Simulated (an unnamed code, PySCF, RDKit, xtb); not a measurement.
# C2H5LiO: a search for the lowest isomer, part 2 of 2

Only the formula C2H5LiO is given. Aim: find the structure of lowest free energy at 298.15 K, then its properties.

xtb, the unnamed code and PySCF; isolated molecules. The steps go on from the part before.

### Step 11. Putting it together

Energies in kcal/mol from c062a; G adds the thermal terms to the CCSD(T)/def2-TZVP energy. The columns left of the relaxed level are at the tight-binding geometries.

```
label                  SMILES     spin  GFN2-xTB  HF/STO-3G  r2SCAN-D4/def2-SVP  r2SCAN-D4/def2-SVP, relaxed  HF/def2-TZVP  MP2/def2-TZVP  CCSD(T)/def2-TZVP     G  share at equilibrium     T1
c062a               [Li][O]CC  singlet       0.0        0.0                 0.0                          0.0           0.0            0.0                0.0   0.0                99.9 %  0.013
 c723  [OH][Li]1[CH2][CH2]1 ‡  singlet      24.3       36.7                17.8                         17.3           6.8            9.3                8.6   4.0                 0.1 %  0.012
c309a     [LiH][O][CH][CH3] ‡  singlet      16.1       39.6                45.6                         36.2          26.6           39.9               37.1  30.3               < 0.1 %  0.015
```

‡ marks the bonded skeleton alone, with all bonds drawn single: no Lewis structure was assigned that passes a check against the bond lengths.

Lowest found: c062a, `[Li][O]CC`, a singlet of point group Cs. Bond lengths: C1–C2 1.530 Å, C1–O4 1.365 Å, Li3–O4 1.586 Å, C1–H5 1.119 Å, C1–H6 1.119 Å, C2–H7 1.103 Å, C2–H8 1.103 Å, C2–H9 1.104 Å. Some angles: C2–C1–O4 112.5°, C1–O4–Li3 178.2°, C1–C2–H7 110.1°, C1–C2–H8 110.1°, C1–C2–H9 112.2°, C2–C1–H5 107.6°, C2–C1–H6 107.6°, O4–C1–H5 112.0°, O4–C1–H6 112.0°, H7–C2–H8 107.6°.

```xyz
9

C    -1.8254    0.2286   -1.1444
C    -1.9386   -1.2969   -1.1068
Li   -1.1940    1.3360    1.5165
O    -1.5334    0.7621    0.0779
H    -1.0551    0.4920   -1.9128
H    -2.7849    0.6290   -1.5593
H    -2.7301   -1.6013   -0.4008
H    -0.9904   -1.7391   -0.7563
H    -2.1748   -1.7215   -2.0981
```

### Step 12. Density, orbitals and dipole (PBE0/def2-TZVPD)

The input, input.yaml:

```yaml
basis:
  gaussian: {orbitals: def2-TZVPD}
crystal:
  periodic: [false, false, false]
  atoms:
    - {symbol: C, position_ang: [-1.825445, 0.228553, -1.144430]}
    - {symbol: C, position_ang: [-1.938607, -1.296923, -1.106775]}
    - {symbol: Li, position_ang: [-1.193960, 1.336016, 1.516517]}
    - {symbol: O, position_ang: [-1.533398, 0.762105, 0.077866]}
    - {symbol: H, position_ang: [-1.055126, 0.491967, -1.912787]}
    - {symbol: H, position_ang: [-2.784937, 0.629041, -1.559316]}
    - {symbol: H, position_ang: [-2.730118, -1.601307, -0.400848]}
    - {symbol: H, position_ang: [-0.990396, -1.739138, -0.756324]}
    - {symbol: H, position_ang: [-2.174801, -1.721526, -2.098084]}
hamiltonian: {xc: pbe0}
output: {forces: true, orbitals: {seedname: orbitals}}
```

The run is started by

```bash
$ dft run input.yaml --threads 1 --pin off --max-ram 2610MiB --events-out events.jsonl --progress --plain --runs-dir runs
```

The program printed, shortened:

```text
Warning: RAYON_NUM_THREADS=1 ignored (pool sized by the plan → 1); use --threads N
Functional definition: PBE0
  name "PBE0"
[...]
952 factors; their error is unknown
[...]
mean field -4404.26559511 eV, -161.8537753019 hartree, gradient 1.0e-5 eV, S^2 0.000000; 0 other end points of the search recorded, 0 dependent functions left out
[...]
reference -4404.26563084 eV, -161.8537766151 hartree; 14, 14 occupied and 162, 162 virtual orbitals, 952 factors
Total energy: -4404.26563084 eV, -161.8537766151 hartree
Atom 0 at    -1.825445     0.228553    -1.144430 Å, force    -0.087585    -0.052217    -0.409342 eV/Å
Atom 1 at    -1.938607    -1.296923    -1.106775 Å, force     0.006957    -0.143464     0.090049 eV/Å
Atom 2 at    -1.193960     1.336016     1.516517 Å, force    -0.004326    -0.007937    -0.018112 eV/Å
Atom 3 at    -1.533398     0.762105     0.077866 Å, force    -0.017083     0.017372    -0.090139 eV/Å
Atom 4 at    -1.055126     0.491967    -1.912787 Å, force    -0.203991    -0.057154     0.293973 eV/Å
Atom 5 at    -2.784937     0.629041    -1.559316 Å, force     0.291220    -0.096485     0.192776 eV/Å
Atom 6 at    -2.730118    -1.601307    -0.400848 Å, force     0.200550     0.079010    -0.200243 eV/Å
Atom 7 at    -0.990396    -1.739138    -0.756324 Å, force    -0.248328     0.114618    -0.108551 eV/Å
Atom 8 at    -2.174801    -1.721526    -2.098084 Å, force     0.062586     0.146256     0.249589 eV/Å
Dipole moment:     0.242256     0.456438     1.008601 e Å
```

Run time: 6.3 s. Hardware: 1 thread of Arm Neoverse V2, shared host.

### Step 13. Frequencies after a tight-binding relaxation (GFN2-xTB)

The input, start.xyz:

```xyz
9
c062a
C     -1.825445     0.228553    -1.144430
C     -1.938607    -1.296923    -1.106775
Li    -1.193960     1.336016     1.516517
O     -1.533398     0.762105     0.077866
H     -1.055126     0.491967    -1.912787
H     -2.784937     0.629041    -1.559316
H     -2.730118    -1.601307    -0.400848
H     -0.990396    -1.739138    -0.756324
H     -2.174801    -1.721526    -2.098084
```

The run is started by

```bash
$ xtb start.xyz --gfn 2 --ohess tight
```

The program printed, shortened:

```text
* xtb version 6.7.1
[...]
          :  # basis functions                  21          :
[...]
          :  # electrons                        20          :
[...]
          :  Hamiltonian                  GFN2-xTB          :
[...]
          :  net charge                          0          :
          :  unpaired electrons                  0          :
[...]
   *** convergence criteria satisfied after 10 iterations ***
[...]
   *** GEOMETRY OPTIMIZATION CONVERGED AFTER 9 ITERATIONS ***
[...]
   *** convergence criteria satisfied after 3 iterations ***
[...]
         ::                     SUMMARY                     ::
         :::::::::::::::::::::::::::::::::::::::::::::::::::::
         :: total energy             -11.189249026370 Eh    ::
         :: gradient norm              0.000296677607 Eh/a0 ::
         :: HOMO-LUMO gap              3.280996744734 eV    ::
         ::.................................................::
         :: SCC energy               -11.310394580416 Eh    ::
         :: -> isotropic ES            0.081276192998 Eh    ::
         :: -> anisotropic ES          0.008024215138 Eh    ::
         :: -> anisotropic XC         -0.000456079602 Eh    ::
         :: -> dispersion             -0.003419881791 Eh    ::
         :: repulsion energy           0.121145554045 Eh    ::
         :: add. restraining           0.000000000000 Eh    ::
         :: total charge              -0.000000000000 e     ::
         :::::::::::::::::::::::::::::::::::::::::::::::::::::
[...]
        10        2.0000           -0.3388842              -9.2215 (HOMO)
        11                         -0.2183099              -5.9405 (LUMO)
[...]
molecular dipole:
                 x           y           z       tot (Debye)
 q only:        0.295       0.286       1.332
   full:        0.383       0.416       1.715       4.589
molecular quadrupole (traceless):
[...]
          | TOTAL ENERGY              -11.189249026370 Eh   |
          | TOTAL ENTHALPY            -11.114603792754 Eh   |
          | TOTAL FREE ENERGY         -11.147851654777 Eh   |
          | GRADIENT NORM               0.000296640704 Eh/α |
[...]
```

### Step 14. Electronic excitations (TD-CAM-B3LYP/def2-SVPD)

An in-house driver calls PySCF's response routines at TD-CAM-B3LYP/def2-SVPD; it has no typed input.

The program printed:

```text
coarse grid: 7432 points
cycle   1  E = -161.5959223147  dE =  1.861e-01  |g| = 9.022e-01  |ddm| = 3.250e+00
cycle   2  E = -161.1706990590  dE =  4.252e-01  |g| = 1.691e+00  |ddm| = 1.906e+00
cycle   3  E = -161.7642988080  dE = -5.936e-01  |g| = 9.084e-02  |ddm| = 1.376e+00
cycle   4  E = -161.7658277947  dE = -1.529e-03  |g| = 4.779e-02  |ddm| = 1.708e-01
cycle   5  E = -161.7663655015  dE = -5.377e-04  |g| = 4.919e-03  |ddm| = 6.673e-02
cycle   6  E = -161.7663729500  dE = -7.448e-06  |g| = 7.335e-04  |ddm| = 9.898e-03
final grid: 71336 points
cycle   7  E = -161.8027815032  dE = -7.195e-05  |g| = 7.488e-03  |ddm| = 4.403e-02
cycle   8  E = -161.8027737459  dE =  7.757e-06  |g| = 1.014e-02  |ddm| = 1.266e-02
cycle   9  E = -161.8027920112  dE = -1.827e-05  |g| = 8.143e-04  |ddm| = 6.682e-03
cycle  10  E = -161.8027921467  dE = -1.355e-07  |g| = 3.666e-04  |ddm| = 1.016e-03
cycle  11  E = -161.8027921800  dE = -3.334e-08  |g| = 6.550e-05  |ddm| = 4.191e-04
cycle  12  E = -161.8027921815  dE = -1.510e-09  |g| = 8.385e-06  |ddm| = 1.017e-04
cycle  13  E = -161.8027921816  dE = -5.286e-11  |g| = 2.254e-06  |ddm| = 2.767e-05
converged SCF energy = -161.8027921816

Static polarisability (au): isotropic 42.206, principal 36.989 40.331 49.298

Singlet excitations
state   eV       nm        f      main configurations
  1   3.8517    321.9   0.01578   H->L 0.93
  2   3.9351    315.1   0.01853   H-1->L 0.94
  3   5.4115    229.1   0.00127   H->L+2 0.91
  4   5.4363    228.1   0.00356   H->L+1 0.61, H-1->L+2 0.32
  5   5.4829    226.1   0.00156   H-1->L+1 0.92
  6   5.8164    213.2   0.11176   H-1->L+2 0.53, H->L+1 0.28, H-1->L+3 0.16
  7   5.8648    211.4   0.00111   H->L+3 0.93
  8   6.0359    205.4   0.01991   H-1->L+3 0.79, H-1->L+2 0.11

Triplet excitations (Tamm-Dancoff, eV): 3.8395 3.9191 5.2878
```

The roots found:

```
excited state  energy (eV)  strength
            1        3.852    0.0158
            2        3.935    0.0185
            3        5.412    0.0013
            4        5.436    0.0036
            5        5.483    0.0016
            6        5.816    0.1118
            7        5.865    0.0011
            8        6.036    0.0199
```

### Step 15. NMR shieldings (GIAO PBE0/pcSseg-1)

An in-house driver calls PySCF's response routines at GIAO PBE0/pcSseg-1; it has no typed input.

The program printed:

```text
coarse grid: 7432 points
cycle   1  E = -161.5646224062  dE =  1.923e-01  |g| = 9.339e-01  |ddm| = 2.318e+00
cycle   2  E = -159.0265073899  dE =  2.538e+00  |g| = 2.725e+00  |ddm| = 2.804e+00
cycle   3  E = -161.7122270722  dE = -2.686e+00  |g| = 3.321e-01  |ddm| = 2.660e+00
cycle   4  E = -161.7335219554  dE = -2.129e-02  |g| = 1.758e-01  |ddm| = 3.437e-01
cycle   5  E = -161.7406338505  dE = -7.112e-03  |g| = 2.403e-02  |ddm| = 1.291e-01
cycle   6  E = -161.7407664664  dE = -1.326e-04  |g| = 5.740e-03  |ddm| = 2.258e-02
cycle   7  E = -161.7407717576  dE = -5.291e-06  |g| = 2.242e-03  |ddm| = 4.668e-03
final grid: 71336 points
cycle   8  E = -161.7725102911  dE = -5.368e-05  |g| = 1.580e-02  |ddm| = 2.310e-02
cycle   9  E = -161.7724195320  dE =  9.076e-05  |g| = 2.761e-02  |ddm| = 2.688e-02
cycle  10  E = -161.7725530615  dE = -1.335e-04  |g| = 1.427e-03  |ddm| = 1.775e-02
cycle  11  E = -161.7725534537  dE = -3.922e-07  |g| = 5.461e-04  |ddm| = 1.421e-03
cycle  12  E = -161.7725535278  dE = -7.409e-08  |g| = 6.314e-05  |ddm| = 4.466e-04
cycle  13  E = -161.7725535285  dE = -7.749e-10  |g| = 1.003e-05  |ddm| = 4.203e-05
converged SCF energy = -161.7725535285

GIAO shielding tensors (ppm)
atom      isotropic    diamagn.    paramagn.     s11        s22        s33       span
  0 C      120.115     235.605    -115.490     95.595    100.847    163.903     68.307
  1 C      156.548     247.806     -91.257    135.123    151.961    182.561     47.439
  2 Li      90.218     101.641     -11.422     81.631     81.716    107.308     25.678
  3 O      270.114     399.057    -128.943    223.696    258.156    328.490    104.794
  4 H       27.048      28.397      -1.349     22.067     26.976     32.102     10.036
  5 H       27.049      26.206       0.843     22.067     26.976     32.103     10.036
  6 H       30.136      28.509       1.627     27.736     28.301     34.371      6.636
  7 H       30.136      30.852      -0.716     27.736     28.301     34.371      6.635
  8 H       30.311      27.881       2.430     27.132     27.542     36.258      9.126
```

Isotropic shieldings, averaged over atoms that the bond graph makes equivalent (absolute, not shifts):

```
     atoms  shielding (ppm)
        C1            120.1
        C2            156.5
       Li3             90.2
        O4            270.1
    H5, H6            27.05
H7, H8, H9            30.19
```

### Step 16. The cation at the same geometry (PBE0/def2-TZVPD)

The input, input.yaml:

```yaml
crystal:
  periodic: [false, false, false]
  atoms:
    - symbol: C
      position_ang: [-1.825445, 0.228553, -1.144430]
    - symbol: C
      position_ang: [-1.938607, -1.296923, -1.106775]
    - symbol: Li
      position_ang: [-1.193960, 1.336016, 1.516517]
    - symbol: O
      position_ang: [-1.533398, 0.762105, 0.077866]
    - symbol: H
      position_ang: [-1.055126, 0.491967, -1.912787]
    - symbol: H
      position_ang: [-2.784937, 0.629041, -1.559316]
    - symbol: H
      position_ang: [-2.730118, -1.601307, -0.400848]
    - symbol: H
      position_ang: [-0.990396, -1.739138, -0.756324]
    - symbol: H
      position_ang: [-2.174801, -1.721526, -2.098084]
basis:
  gaussian:
    orbitals: def2-TZVPD
hamiltonian:
  xc: pbe0
total_charge: 1
magnetization:
  spin_polarized: true
  initial_magnetization: 1
```

The run is started by

```bash
$ dft run input.yaml --threads 1 --pin off --max-ram 2610MiB --events-out events.jsonl --progress --plain --runs-dir runs
```

The program printed:

```text
Warning: RAYON_NUM_THREADS=1 ignored (pool sized by the plan → 1); use --threads N
[... 2 set-up lines as earlier in the session ...]
  parameter a = 0.25
  parameter kappa = 0.804
  parameter beta = 0.06672455060314922
  exchange = (1 - a)*pbe_x(kappa = kappa, mu = beta*pi^2/3) + a*exact_x
  correlation = pbe_c(beta = beta)
952 factors; their error is unknown
mean field evaluation 1: about -4379.7255 eV, gradient 6.4e1 eV
mean field evaluation 2: about -4341.7274 eV, gradient 1.1e2 eV
mean field evaluation 4: about -4395.4020 eV, gradient 1.5e1 eV
mean field evaluation 8: about -4396.3000 eV, gradient 1.6e-1 eV
mean field evaluation 16: about -4396.2908 eV, gradient 3.2e-4 eV
mean field evaluation 32: about -4396.2908 eV, gradient 1.9e-5 eV
mean field -4396.29075045 eV, -161.5607051663 hartree, gradient 2.8e-6 eV, S^2 0.755531; 2 other end points of the search recorded, 0 dependent functions left out
reference -4396.29078297 eV, -161.5607063613 hartree; 14, 13 occupied and 162, 163 virtual orbitals, 952 factors
Total energy: -4396.29078297 eV, -161.5607063613 hartree
```

Wall time 32 s (1 thread of Arm Neoverse V2, shared host).

Difference from the parent: 7.97 eV.

### Step 17. The anion at the same geometry (PBE0/def2-TZVPD)

The input, input.yaml:

```yaml
crystal:
  periodic: [false, false, false]
  atoms:
    - {symbol: C, position_ang: [-1.825445, 0.228553, -1.144430]}
    - {symbol: C, position_ang: [-1.938607, -1.296923, -1.106775]}
    - {symbol: Li, position_ang: [-1.193960, 1.336016, 1.516517]}
    - {symbol: O, position_ang: [-1.533398, 0.762105, 0.077866]}
    - {symbol: H, position_ang: [-1.055126, 0.491967, -1.912787]}
    - {symbol: H, position_ang: [-2.784937, 0.629041, -1.559316]}
    - {symbol: H, position_ang: [-2.730118, -1.601307, -0.400848]}
    - {symbol: H, position_ang: [-0.990396, -1.739138, -0.756324]}
    - {symbol: H, position_ang: [-2.174801, -1.721526, -2.098084]}
basis:
  gaussian:
    orbitals: def2-TZVPD
total_charge: -1
magnetization:
  spin_polarized: true
  initial_magnetization: 1
hamiltonian:
  xc: pbe0
scf:
  lower_state_search: off
```

The run is started by

```bash
$ dft run input.yaml --threads 1 --pin off --max-ram 2610MiB --events-out events.jsonl --progress --plain --runs-dir runs
```

The program printed, shortened:

```text
Warning: RAYON_NUM_THREADS=1 ignored (pool sized by the plan → 1); use --threads N
[... 2 set-up lines as earlier in the session ...]
[...]
952 factors; their error is unknown
[...]
mean field -4404.56358882 eV, -161.8647263686 hartree, gradient 2.5e-6 eV, S^2 0.750177; 0 other end points of the search recorded, 0 dependent functions left out
reference -4404.56365815 eV, -161.8647289165 hartree; 15, 14 occupied and 161, 162 virtual orbitals, 952 factors
Total energy: -4404.56365815 eV, -161.8647289165 hartree
Checks for a lower state left out: stability, starts, cluster_reference, orbital_swaps, neighbouring_geometries, increment
```

It took 7.2 s on 1 thread of Arm Neoverse V2, shared host.

Parent less the species with the added electron: 0.30 eV.

### Step 18. The triplet at the same geometry (PBE0/def2-TZVPD)

input.yaml, as its differences from that of step 17:

```diff
@@ -13,11 +13,4 @@
 basis:
-  gaussian:
-    orbitals: def2-TZVPD
-total_charge: -1
-magnetization:
-  spin_polarized: true
-  initial_magnetization: 1
-hamiltonian:
-  xc: pbe0
-scf:
-  lower_state_search: off
+  gaussian: {orbitals: def2-TZVPD}
+magnetization: {spin_polarized: true, initial_magnetization: 2}
+hamiltonian: {xc: {name: PBE0}}
```

The run is started by

```bash
$ dft run input.yaml --threads 1 --pin off --max-ram 2610MiB --events-out events.jsonl --progress --plain --runs-dir runs
```

The program printed, shortened:

```text
Warning: RAYON_NUM_THREADS=1 ignored (pool sized by the plan → 1); use --threads N
[... 7 set-up lines as earlier in the session ...]
952 factors; their error is unknown
mean field evaluation 1: about -4393.4737 eV, gradient 3.9e1 eV
mean field evaluation 2: about -4388.2006 eV, gradient 5.4e1 eV
mean field evaluation 4: about -4400.3692 eV, gradient 5.3e0 eV
mean field evaluation 8: about -4400.4926 eV, gradient 1.9e-1 eV
mean field evaluation 16: about -4400.4812 eV, gradient 1.1e-4 eV
mean field evaluation 32: about -4400.4812 eV, gradient 1.9e-5 eV
mean field -4400.48115094 eV, -161.7146995436 hartree, gradient 1.5e-6 eV, S^2 2.004860; 2 other end points of the search recorded, 0 dependent functions left out
reference -4400.48119568 eV, -161.7147011881 hartree; 15, 13 occupied and 161, 163 virtual orbitals, 952 factors
Total energy: -4400.48119568 eV, -161.7147011881 hartree
```

It took 33 s on 1 thread of Arm Neoverse V2, shared host.

It lies 3.78 eV above the singlet.

### Step 19. Stability of the closed-shell solution (PBE0/def2-SVP)

The input, run.py:

```python
from pyscf import gto, dft

mol = gto.M(
    atom=[
    ('C', (-1.825445, 0.228553, -1.144430)),
    ('C', (-1.938607, -1.296923, -1.106775)),
    ('Li', (-1.193960, 1.336016, 1.516517)),
    ('O', (-1.533398, 0.762105, 0.077866)),
    ('H', (-1.055126, 0.491967, -1.912787)),
    ('H', (-2.784937, 0.629041, -1.559316)),
    ('H', (-2.730118, -1.601307, -0.400848)),
    ('H', (-0.990396, -1.739138, -0.756324)),
    ('H', (-2.174801, -1.721526, -2.098084)),
],
    verbose=3,
    max_memory=1860,
    charge=0,
    basis='def2-svp',
)

mf = dft.RKS(mol, xc='pbe0')
mf = mf.density_fit(auxbasis='def2-universal-jkfit')
mf.max_cycle = 100
mf.grids.level = 3
mf.kernel()
if not mf.converged:
    mf = mf.newton().run(mf.mo_coeff, mf.mo_occ)

e_final = mf.e_tot
print(f'total energy: {e_final:.8f} hartree')
mo_i, mo_e, stable_i, stable_e = mf.stability(internal=True, external=True, return_status=True)
print('stable: internal', stable_i, 'external', stable_e)
```

The run is started by

```bash
$ OMP_NUM_THREADS=1 python run.py
```

The program printed:

```text
converged SCF energy = -161.674011035882
total energy: -161.67401104 hartree
<class 'pyscf.df.df_jk.DFRKS'> wavefunction is stable in the internal stability analysis
<class 'pyscf.df.df_jk.DFRKS'> wavefunction is stable in the real -> complex stability analysis
<class 'pyscf.df.df_jk.DFRKS'> wavefunction is stable in the RHF/RKS -> UHF/UKS stability analysis
stable: internal True external True
```

### Step 20. Summary of results

What follows sums up all 2 parts.

| quantity | value |
| --- | --- |
| lowest structure found | [Li][O]CC, singlet, Cs |
| next finalist | [OH][Li]1[CH2][CH2]1 ‡, singlet, 4.0 kcal/mol higher in G |
| share at equilibrium, among the finalists | 99.9 % |
| funnel | 31 starts, 23 minima at GFN2-xTB, 11 screening runs, 3 relaxed, 3 ranked |
| harmonic wavenumbers, lowest and highest (r2SCAN-D4/def2-SVP) | 144 and 3108 cm⁻¹ |
| rotational constants, same geometry | 0.9164, 0.185, 0.1634 cm⁻¹ |
| dipole moment (PBE0/def2-TZVPD) | 5.44 D |
| HOMO energy (PBE0/def2-TZVPD) | -5.71 eV |
| LUMO energy (PBE0/def2-TZVPD) | -1.01 eV |
| HOMO–LUMO gap (PBE0/def2-TZVPD) | 4.70 eV |
| lowest excitation (TD-CAM-B3LYP/def2-SVPD) | 3.85 eV (f = 0.016) |
| strongest of the states computed, same level | 5.82 eV (f = 0.112) |
| lowest triplet excitation, same level, Tamm-Dancoff | 3.84 eV |
| vertical ionisation energy | 7.97 eV |
| vertical electron affinity | 0.30 eV |
| vertical triplet less singlet | +3.78 eV |

**Reading.** The lowest structure found is `[Li][O]CC`. The margin of 4.0 kcal/mol over the next finalist is beyond the usual error of the last level; it says nothing of structures that weren't ranked. GFN2-xTB, HF/STO-3G, r2SCAN-D4/def2-SVP, r2SCAN-D4/def2-SVP, relaxed, HF/def2-TZVP and MP2/def2-TZVP already put its bonding pattern lowest among the structures in one piece. The search is not exhaustive (a finite list of starts, one conformer a finalist), so a lower isomer can't be ruled out. Patterns outside the rules of the enumeration were met only by chance. Bonds to the alkali or alkaline-earth atom are largely ionic, and its place along soft bends is ill-defined. The lowest isomer need not be the one that is made and kept in a bottle, which depends on barriers.

‡ marks the bonded skeleton alone, with all bonds drawn single: no Lewis structure was assigned that passes a check against the bond lengths.
